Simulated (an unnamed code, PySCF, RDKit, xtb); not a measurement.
# C2H2N2Si: ranking a sample of isomers

A sample of isomers of C2H2N2Si is drawn. Aim: find which of them has the lowest free energy at 298.15 K, then its properties. The sample is small against all isomers, and the most stable one of this formula need not be in it.

The funnel: GFN2-xTB relaxations, single points with a density functional, relaxations at PBE0-D4/def2-SVP, harmonic vibrations, and a last energy at a higher level. All values are calculated.

1 further run of the same task is left out (set aside as unsound or not needed).

## (1) Candidates

Isomers were drawn by moving bonds and hydrogen atoms under normal valences; this is a sample, not all of them. O–O, O–halogen and N–halogen bonds and N–N–N chains are not drawn. That gives 11 candidates.

| label | SMILES | spin |
| --- | --- | --- |
| c230 | N=C=[Si]=C=N | singlet |
| c377 | N#C[SiH2]C#N | singlet |
| c383 | N#C[Si]1=NC1 | singlet |
| c415 | N=C1C=[Si]=N1 | singlet |
| c424 | N#C[C@@H]1N=[SiH]1 | singlet |
| c463 | N#CC1=[SiH]N1 | singlet |
| c722 | N#CN=C=[SiH2] | singlet |
| c737 | N#C[SiH]=C=N | singlet |
| c773 | N#C[Si]1=CN1 | singlet |
| c946 | N#C[Si@@H]1C=N1 | singlet |
| c979 | N#CC1=N[SiH2]1 | singlet |

Candidates are built by distance geometry, with a force field where one applies, in up to four conformers (letters a to d).

## (2) First filter: tight binding

All 26 starts are relaxed the same way. One of them, c701a (drawn by moving bonds of c722a, generation 1, embedded by distance geometry and MMFF94), in full:

start.xyz reads:

```xyz
7
c701a
C     -1.135037     2.639850    -1.917608
C      1.622911     2.427303    -0.330498
N     -2.229893     2.362491    -1.943171
N      2.337225     1.882296     0.813772
Si     0.721149     3.056562    -1.838584
H      1.957822     2.373123     1.721173
H      2.285057     0.896509     0.929257
```

On the command line:

```bash
$ xtb start.xyz --gfn 2 --opt
```

The program printed, cut to the lines that bear on the results:

```text
* xtb version 6.7.1
[...]
          :  # basis functions                  28          :
[...]
          :  # electrons                        24          :
[...]
          :  Hamiltonian                  GFN2-xTB          :
[...]
          :  net charge                          0          :
          :  unpaired electrons                  0          :
[...]
   *** convergence criteria satisfied after 16 iterations ***
[...]
   *** GEOMETRY OPTIMIZATION CONVERGED AFTER 20 ITERATIONS ***
[...]
   *** convergence criteria satisfied after 3 iterations ***
[...]
         ::                     SUMMARY                     ::
         :::::::::::::::::::::::::::::::::::::::::::::::::::::
         :: total energy             -12.673532764328 Eh    ::
         :: gradient norm              0.000434955937 Eh/a0 ::
         :: HOMO-LUMO gap              1.692691940846 eV    ::
         ::.................................................::
         :: SCC energy               -12.894560970763 Eh    ::
         :: -> isotropic ES            0.017482063202 Eh    ::
         :: -> anisotropic ES          0.003334993921 Eh    ::
         :: -> anisotropic XC          0.016697097712 Eh    ::
         :: -> dispersion             -0.004059576716 Eh    ::
         :: repulsion energy           0.221028206435 Eh    ::
         :: add. restraining           0.000000000000 Eh    ::
         :: total charge              -0.000000000000 e     ::
         :::::::::::::::::::::::::::::::::::::::::::::::::::::
[...]
        12        2.0000           -0.3204164              -8.7190 (HOMO)
        13                         -0.2582111              -7.0263 (LUMO)
[...]
          | TOTAL ENERGY              -12.673532764328 Eh   |
          | GRADIENT NORM               0.000434955937 Eh/α |
          | HOMO-LUMO GAP               1.692691940846 eV   |
           -------------------------------------------------
[...]
```

## (3) What the search left

26 of the 26 relaxations converged; 1 ended on a minimum already found. 25 distinct structures remain, the lowest 22 here:

| label | start | SMILES after | spin | energy (kcal/mol) | note |
| --- | --- | --- | --- | --- | --- |
| c441a | drawn | C=[Si]=NC#N | singlet | 0.0 |  |
| c115a | drawn | C=C=N[Si]#N | singlet | 1.2 |  |
| c049a | drawn | N#CC=[Si]=N | singlet | 5.7 |  |
| c751a | drawn | N#CC[Si]#N | singlet | 9.2 |  |
| c712a | drawn | [CH]1[N][CH][Si][N]1 ‡ | singlet | 9.7 |  |
| c057a | drawn | N=C=C=[Si]=N | singlet | 10.1 |  |
| c377b | drawn | N#C[SiH2]C#N | singlet | 14.5 |  |
| c262a | drawn | C#CN[Si]#N | singlet | 14.6 |  |
| c636a | drawn | N#[Si]C=C=N | singlet | 15.7 |  |
| c979a | drawn | N#CC1=N[SiH2]1 | singlet | 22.9 |  |
| c406a | drawn | N#[Si]C#CN | singlet | 24.3 |  |
| c415a | drawn | [NH][C]1[CH]2[Si][N]12 ‡ | singlet | 26.2 | bonds changed |
| c424a | drawn | N#C[C@@H]1N=[SiH]1 | singlet | 29.0 |  |
| c722a | drawn | N#CN=C=[SiH2] | singlet | 29.2 |  |
| c834a | drawn | C1=NN=[Si]=C1 | singlet | 29.6 |  |
| c194a | drawn | N#CC#[Si]N | singlet | 34.3 |  |
| c946a | drawn | N#C[Si@@H]1C=N1 | singlet | 41.4 |  |
| c662a | drawn | N#[Si]C1C=N1 | singlet | 41.7 |  |
| c773a | drawn | [N][C][Si][CH][NH] ‡ | singlet | 46.5 | bonds changed |
| c463a | drawn | N#CC1=[SiH]N1 | singlet | 47.1 |  |
| c737a | drawn | N#C[SiH]=C=N | singlet | 50.7 |  |
| c383a | drawn | N#C[Si]1=NC1 | singlet | 53.8 |  |

‡ marks the bonded skeleton alone, with all bonds drawn single: no Lewis structure was assigned that passes a check against the bond lengths.

## (4) Second filter: single points

A choice of the minima (the low ones first, few conformers of a pattern, up to a cap) and the lowest that fell apart get a single point at r2SCAN-D4/def2-SVP on the tight-binding geometry, and one at HF/STO-3G for comparison. The lowest singlets are also tried as triplets at the same geometry (label ending in t). Within 30 kcal/mol but not screened, among others: c406a, c415a, c424a, c722a, c834a. The first, c377b:

input.yaml reads:

```yaml
crystal:
  periodic: [false, false, false]
  atoms:
    - {symbol: C, position_ang: [-0.632628, 2.285296, -0.948330]}
    - {symbol: C, position_ang: [2.289150, 2.393585, -0.746325]}
    - {symbol: "N", position_ang: [-1.496716, 2.397644, -1.690471]}
    - {symbol: N, position_ang: [3.238564, 2.572938, -1.360208]}
    - {symbol: Si, position_ang: [0.759119, 2.097592, 0.282707]}
    - {symbol: H, position_ang: [0.651886, 3.152406, 1.287107]}
    - {symbol: H, position_ang: [0.775743, 0.722462, 0.775246]}
basis:
  gaussian: {orbitals: def2-SVP}
hamiltonian: {xc: r2scan, dispersion: d4}
scf: {lower_state_search: "off"}
output: {orbitals: {seedname: orbitals}}
```

On the command line:

```bash
$ dft run input.yaml --threads 2 --pin off --max-ram 5220MiB --events-out events.jsonl --progress --plain --runs-dir runs
```

The program printed, cut to the lines that bear on the results:

```text
Warning: RAYON_NUM_THREADS=2 ignored (pool sized by the plan → 2); use --threads N
Functional definition: r2SCAN
  name "r2SCAN"
[...]
972 factors; their error is unknown
[...]
mean field -12952.76206519 eV, -476.0052261982 hartree, gradient 2.8e-6 eV, S^2 0.000000; 0 other end points of the search recorded, 0 dependent functions left out
reference -12952.76207236 eV, -476.0052264619 hartree; 21, 21 occupied and 63, 63 virtual orbitals, 972 factors
Total energy: -12952.79807148 eV, -476.0065494050 hartree
Checks for a lower state left out: stability, starts, cluster_reference, orbital_swaps, neighbouring_geometries, increment
```

It took 1.1 s on 2 threads of Arm Neoverse V2, shared host.

Relative energies in kcal/mol, each column from its lowest structure that stays in one piece:

| label | SMILES | spin | GFN2-xTB | HF/STO-3G | r2SCAN-D4/def2-SVP |
| --- | --- | --- | --- | --- | --- |
| c377b | N#C[SiH2]C#N | singlet | 14.5 | 0.0 | 0.0 |
| c979a | N#CC1=N[SiH2]1 | singlet | 22.9 | 75.1 | 35.7 |
| c712a | [CH]1[N][CH][Si][N]1 ‡ | singlet | 9.7 | 71.2 | 40.8 |
| c049a | N#CC=[Si]=N | singlet | 5.7 | 131.7 | 47.4 |
| c712at | [CH]1[N][CH][Si][N]1 ‡ | triplet | – | – | 49.2 |
| c441a | C=[Si]=NC#N | singlet | 0.0 | 138.0 | 52.0 |
| c057a | N=C=C=[Si]=N | singlet | 10.1 | 188.3 | 57.4 |
| c751a | N#CC[Si]#N | singlet | 9.2 | 119.2 | 66.3 |
| c115a | C=C=N[Si]#N | singlet | 1.2 | 162.8 | 72.4 |
| c636a | N#[Si]C=C=N | singlet | 15.7 | 169.1 | 73.3 |
| c979at | N#CC1=N[SiH2]1 | triplet | – | – | 86.3 |
| c262a | C#CN[Si]#N | singlet | 14.6 | 168.7 | 95.3 |
| c377bt | N#C[SiH2]C#N | triplet | – | – | 138.7 |

‡ marks the bonded skeleton alone, with all bonds drawn single: no Lewis structure was assigned that passes a check against the bond lengths.

Measured from c377b, GFN2-xTB misplaces c262a by 95 kcal/mol against r2SCAN-D4/def2-SVP, so minima dropped on its energies alone could hide the lowest isomer.

## (5) Patterns that tight binding lost

Some ordinary bonding patterns rearranged or fell apart under GFN2-xTB. Their starts are relaxed at r2SCAN-D4/def2-SVP instead (label ending in r). The first, c230ar:

input.yaml reads:

```yaml
crystal:
  periodic: [false, false, false]
  atoms:
    - {symbol: C, position_ang: [-0.839392, 2.248001, -0.379225]}
    - {symbol: C, position_ang: [2.190853, 2.098008, -1.251248]}
    - {symbol: N, position_ang: [-1.618840, 2.373099, 0.519072]}
    - {symbol: "N", position_ang: [3.317579, 2.142721, -0.930913]}
    - {symbol: Si, position_ang: [0.364553, 2.061969, -1.802085]}
    - {symbol: H, position_ang: [-1.234284, 2.807593, 1.314819]}
    - {symbol: H, position_ang: [3.456322, 1.894603, 0.067454]}
basis:
  gaussian: {orbitals: def2-SVP}
total_charge: 0
hamiltonian: {xc: {name: r2SCAN}, dispersion: d4}
scf: {lower_state_search: "off"}
relax: {f_tol: 0.01}
output: {orbitals: {seedname: orbitals}}
```

On the command line:

```bash
$ dft run input.yaml --threads 2 --pin off --max-ram 5220MiB --events-out events.jsonl --progress --plain --runs-dir runs
```

The program printed, cut to the lines that bear on the results:

```text
Warning: RAYON_NUM_THREADS=2 ignored (pool sized by the plan → 2); use --threads N
[...]
Functional definition: r2SCAN
  name "r2SCAN"
[...]
972 factors; their error is unknown
[...]
mean field -12948.77187278 eV, -475.8585893319 hartree, gradient 1.9e-6 eV, S^2 0.000000; 0 other end points of the search recorded, 0 dependent functions left out
[...]
reference -12948.77188087 eV, -475.8585896292 hartree; 21, 21 occupied and 63, 63 virtual orbitals, 972 factors
[...]
Atom 3 at     2.926531     2.336994    -0.561765 Å, force     0.000570    -0.000755     0.000810 eV/Å
Atom 4 at     0.311478     2.035147    -2.031367 Å, force    -0.001667    -0.000518    -0.002710 eV/Å
Atom 5 at    -1.454179     3.029707     1.132835 Å, force     0.002385    -0.002351    -0.002958 eV/Å
Atom 6 at     3.553111     1.629838    -0.175161 Å, force    -0.003454     0.001739    -0.001598 eV/Å
Dipole moment:     0.143493     0.057325     0.488276 e Å
Checks for a lower state left out: stability, starts, cluster_reference, orbital_swaps, neighbouring_geometries, increment
```

Wall time 23 s (2 threads of Arm Neoverse V2, shared host).

Energies at r2SCAN-D4/def2-SVP after that relaxation, from the lowest structure of the screen (which was not relaxed at this level):

| label | SMILES | spin | energy (kcal/mol) |
| --- | --- | --- | --- |
| c230ar | N=C=[Si]=C=N | singlet | 42.1 |

## (6) Refinement at PBE0-D4/def2-SVP

3 candidates are relaxed at PBE0-D4/def2-SVP (chosen among the lowest in one piece). The first, c377b:

input.yaml reads:

```yaml
crystal:
  periodic: [false, false, false]
  atoms:
    - {symbol: C, position_ang: [-0.632628, 2.285296, -0.948330]}
    - {symbol: C, position_ang: [2.289150, 2.393585, -0.746325]}
    - {symbol: N, position_ang: [-1.496716, 2.397644, -1.690471]}
    - {symbol: "N", position_ang: [3.238564, 2.572938, -1.360208]}
    - {symbol: Si, position_ang: [0.759119, 2.097592, 0.282707]}
    - {symbol: H, position_ang: [0.651886, 3.152406, 1.287107]}
    - {symbol: H, position_ang: [0.775743, 0.722462, 0.775246]}
basis:
  gaussian:
    orbitals: def2-SVP
hamiltonian:
  xc: {name: PBE0}
  dispersion: d4
scf:
  lower_state_search: off
relax:
  f_tol: 0.003
```

On the command line:

```bash
$ dft run input.yaml --threads 2 --pin off --max-ram 5220MiB --events-out events.jsonl --progress --plain --runs-dir runs
```

The program printed, cut to the lines that bear on the results:

```text
Warning: RAYON_NUM_THREADS=2 ignored (pool sized by the plan → 2); use --threads N
[...]
Functional definition: PBE0
  name "PBE0"
[...]
930 factors; integrals over basis functions are off by at most 5.5e-4 eV
[...]
mean field -12947.10236079 eV, -475.7972358979 hartree, gradient 4.2e-6 eV, S^2 0.000000; 0 other end points of the search recorded, 0 dependent functions left out
[...]
Atom 3 at     3.296435     2.568453    -1.328229 Å, force    -0.000701    -0.000208     0.000824 eV/Å
Atom 4 at     0.762691     2.109340     0.228586 Å, force    -0.000019    -0.000134     0.000615 eV/Å
Atom 5 at     0.651239     3.146786     1.281342 Å, force     0.000036    -0.000167    -0.000504 eV/Å
Atom 6 at     0.775920     0.730215     0.771590 Å, force    -0.000002     0.000364    -0.000398 eV/Å
Dipole moment:    -0.044422    -0.154490     0.721522 e Å
Checks for a lower state left out: stability, starts, cluster_reference, orbital_swaps, neighbouring_geometries, increment
```

Run time: 7.8 s. Hardware: 2 threads of Arm Neoverse V2, shared host.

Energy change by step (eV): 0.0000, -0.0509, -0.0539, -0.0541, -0.0541, -0.0541.

After the run. Bond lengths: C1–N3 1.159 Å, C2–N4 1.159 Å, C1–Si5 1.850 Å, C2–Si5 1.850 Å, Si5–H6 1.482 Å, Si5–H7 1.482 Å. Angles: N3–C1–Si5 178.8°, N4–C2–Si5 178.8°, C1–Si5–C2 107.1°, C1–Si5–H6 109.1°, C1–Si5–H7 109.1°, C2–Si5–H6 109.1°, C2–Si5–H7 109.1°, H6–Si5–H7 113.1°.

## (7) The relaxed candidates

| label | spin | r2SCAN-D4/def2-SVP (kcal/mol) | PBE0-D4/def2-SVP, relaxed (kcal/mol) | time |
| --- | --- | --- | --- | --- |
| c377b | singlet | 0.0 | 0.0 | 7.8 s |
| c712a | singlet | 40.8 | 31.9 | 17 s |
| c979a | singlet | 35.7 | 32.6 | 9.6 s |

c377b: Bond lengths: C1–N3 1.159 Å, C2–N4 1.159 Å, C1–Si5 1.850 Å, C2–Si5 1.850 Å, Si5–H6 1.482 Å, Si5–H7 1.482 Å. Angles: N3–C1–Si5 178.8°, N4–C2–Si5 178.8°, C1–Si5–C2 107.1°, C1–Si5–H6 109.1°, C1–Si5–H7 109.1°, C2–Si5–H6 109.1°, C2–Si5–H7 109.1°, H6–Si5–H7 113.1°.

c712a: Bond lengths: C1–N3 1.453 Å, C2–N3 1.277 Å, C1–N4 1.274 Å, C2–Si5 2.017 Å, N4–Si5 1.788 Å, C1–H6 1.103 Å, C2–H7 1.101 Å. Angles: C1–N3–C2 109.2°, N3–C1–N4 123.8°, N3–C2–Si5 111.1°, C1–N4–Si5 110.5°, C2–Si5–N4 85.4°, N3–C1–H6 113.6°, N4–C1–H6 122.6°, N3–C2–H7 118.0°, Si5–C2–H7 131.0°.

c979a: Bond lengths: C1–C2 1.423 Å, C1–N3 1.160 Å, C2–N4 1.283 Å, C2–Si5 1.796 Å, N4–Si5 1.817 Å, Si5–H6 1.480 Å, Si5–H7 1.480 Å. Some angles: C1–C2–N4 132.2°, C1–C2–Si5 157.7°, N4–C2–Si5 70.1°, C2–C1–N3 176.0°, C2–N4–Si5 68.3°, C2–Si5–N4 41.6°, C2–Si5–H6 120.7°, C2–Si5–H7 120.7°, N4–Si5–H6 117.5°, N4–Si5–H7 117.5°.

## (8) Vibrations and thermal terms

The lowest few in one piece go on as finalists. Harmonic vibrations at PBE0-D4/def2-SVP test each finalist and give the zero-point energy and the thermal terms. The first, c377b:

input.yaml reads:

```yaml
crystal:
  periodic: [false, false, false]
  atoms:
    - {symbol: C, position_ang: [-0.655131, 2.284192, -0.947103]}
    - {symbol: C, position_ang: [2.312570, 2.393814, -0.740944]}
    - {symbol: "N", position_ang: [-1.558606, 2.389123, -1.665516]}
    - {symbol: "N", position_ang: [3.296435, 2.568453, -1.328229]}
    - {symbol: Si, position_ang: [0.762691, 2.109340, 0.228586]}
    - {symbol: H, position_ang: [0.651239, 3.146786, 1.281342]}
    - {symbol: H, position_ang: [0.775920, 0.730215, 0.771590]}
basis:
  gaussian:
    orbitals: def2-SVP
hamiltonian:
  xc: {name: PBE0}
  dispersion: d4
scf:
  lower_state_search: "off"
phonons: {}
```

On the command line:

```bash
$ dft run input.yaml --threads 2 --pin off --max-ram 5220MiB --events-out events.jsonl --progress --plain --runs-dir runs
```

The program printed, cut to the lines that bear on the results:

```text
Warning: RAYON_NUM_THREADS=2 ignored (pool sized by the plan → 2); use --threads N
Functional definition: PBE0
  name "PBE0"
[...]
931 factors; integrals over basis functions are off by at most 2.4e-4 eV
[...]
mean field -12947.15739658 eV, -475.7992584260 hartree, gradient 4.9e-6 eV, S^2 0.000000; 0 other end points of the search recorded, 0 dependent functions left out
[...]
Atom 5 at     0.651239     3.146786     1.281342 Å, force     0.000036    -0.000158    -0.000496 eV/Å
Atom 6 at     0.775920     0.730215     0.771590 Å, force     0.000000     0.000366    -0.000397 eV/Å
Dipole moment:    -0.044422    -0.154489     0.721523 e Å
Vibrations: 101.67 246.29 267.29 271.96 413.75 599.29 616.77 647.03 735.71 846.27 923.85 2296.64 2307.43 2363.93 2365.77 cm⁻¹, zero-point energy 0.930108 eV
Checks for a lower state left out: stability, starts, cluster_reference, orbital_swaps, neighbouring_geometries, increment
```

Run time: 34 s. Hardware: 2 threads of Arm Neoverse V2, shared host.

## (9) Zero-point energy and free-energy terms

At 298.15 K and 1 atm, ideal gas, rigid rotor and harmonic oscillator:

| label | SMILES | spin | point group | lowest mode (cm⁻¹) | zero-point (kcal/mol) | G − E (kcal/mol) |
| --- | --- | --- | --- | --- | --- | --- |
| c377b | N#C[SiH2]C#N | singlet | C2v | 102 | 21.4 | 3.3 |
| c712a | [CH]1[N][CH][Si][N]1 ‡ | singlet | Cs | 126 | 25.7 | 8.1 |
| c979a | N#CC1=N[SiH2]1 | singlet | Cs | 178 | 22.0 | 4.1 |

‡ marks the bonded skeleton alone, with all bonds drawn single: no Lewis structure was assigned that passes a check against the bond lengths.

## (10) Energies at the top level

Single points at CCSD(T)/def2-SVP + MP2/def2-TZVPP - MP2/def2-SVP on the refined geometries decide the order.

c377b, CCSD(T)/def2-SVP:

input.yaml reads:

```yaml
crystal:
  periodic: [false, false, false]
  atoms:
    - symbol: C
      position_ang: [-0.655131, 2.284192, -0.947103]
    - symbol: C
      position_ang: [2.312570, 2.393814, -0.740944]
    - symbol: "N"
      position_ang: [-1.558606, 2.389123, -1.665516]
    - symbol: "N"
      position_ang: [3.296435, 2.568453, -1.328229]
    - symbol: Si
      position_ang: [0.762691, 2.109340, 0.228586]
    - symbol: H
      position_ang: [0.651239, 3.146786, 1.281342]
    - symbol: H
      position_ang: [0.775920, 0.730215, 0.771590]
basis:
  gaussian:
    orbitals: def2-SVP
correlation:
  method: ccsd_t
  frozen_orbitals: {H: 0, Si: 5, "N": 1, C: 1}
```

On the command line:

```bash
$ dft run input.yaml --threads 2 --pin off --max-ram 5220MiB --events-out events.jsonl --progress --plain --runs-dir runs
```

The program printed, cut to the lines that bear on the results:

```text
Warning: RAYON_NUM_THREADS=2 ignored (pool sized by the plan → 2); use --threads N
Functional definition: HF
  name "HF"
[...]
844 factors; integrals over basis functions are off by at most 1.1e-3 eV
[...]
mean field -12911.46637387 eV, -474.4876375335 hartree, gradient 2.2e-6 eV, S^2 0.000000; 0 other end points of the search recorded, 0 dependent functions left out
9 core orbitals not correlated: weight in the atoms' cores, before any rotation towards them, 1.000 or more for the frozen orbitals, at most 0.000 for the correlated occupied ones
reference -12911.46637387 eV, -474.4876375335 hartree; 12, 12 occupied and 63, 63 virtual orbitals, 844 factors
second order -17.60788267 eV of doubles, -0.00000000 eV of singles
cycle   1  -17.37503029 eV  change    2.3e-1 eV  update   1.2e-1
[...]
cycle   9  -18.22678794 eV  change    2.2e-7 eV  update   1.3e-5
perturbative correction -0.77978748 eV, -0.0286566614 hartree
Total energy: -12930.47294929 eV, -475.1861162971 hartree
```

It took 2.8 s on 2 threads of Arm Neoverse V2, shared host.

## (11) c377b at MP2/def2-TZVPP

input.yaml reads:

```yaml
crystal:
  periodic: [false, false, false]
  atoms:
    - {symbol: C, position_ang: [-0.655131, 2.284192, -0.947103]}
    - {symbol: C, position_ang: [2.312570, 2.393814, -0.740944]}
    - {symbol: N, position_ang: [-1.558606, 2.389123, -1.665516]}
    - {symbol: "N", position_ang: [3.296435, 2.568453, -1.328229]}
    - {symbol: Si, position_ang: [0.762691, 2.109340, 0.228586]}
    - {symbol: H, position_ang: [0.651239, 3.146786, 1.281342]}
    - {symbol: H, position_ang: [0.775920, 0.730215, 0.771590]}
basis:
  gaussian: {orbitals: def2-TZVPP}
correlation: {method: mp2, frozen_orbitals: {H: 0, Si: 5, "N": 1, C: 1}}
```

On the command line:

```bash
$ dft run input.yaml --threads 2 --pin off --max-ram 5220MiB --events-out events.jsonl --progress --plain --runs-dir runs
```

The program printed, cut to the lines that bear on the results:

```text
Warning: RAYON_NUM_THREADS=2 ignored (pool sized by the plan → 2); use --threads N
Functional definition: HF
  name "HF"
[...]
1187 factors; integrals over basis functions are off by at most 6.4e-4 eV
[...]
mean field -12920.28277955 eV, -474.8116344663 hartree, gradient 6.0e-6 eV, S^2 0.000000; 0 other end points of the search recorded, 0 dependent functions left out
9 core orbitals not correlated: weight in the atoms' cores, before any rotation towards them, 1.000 or more for the frozen orbitals, at most 0.000 for the correlated occupied ones
reference -12920.28277955 eV, -474.8116344663 hartree; 12, 12 occupied and 173, 173 virtual orbitals, 1187 factors
second order -21.35452708 eV of doubles, -0.00000000 eV of singles
Total energy: -12941.63730664 eV, -475.5963988620 hartree
```

Wall time 2.9 s (2 threads of Arm Neoverse V2, shared host).

[end of part 1 of 2]
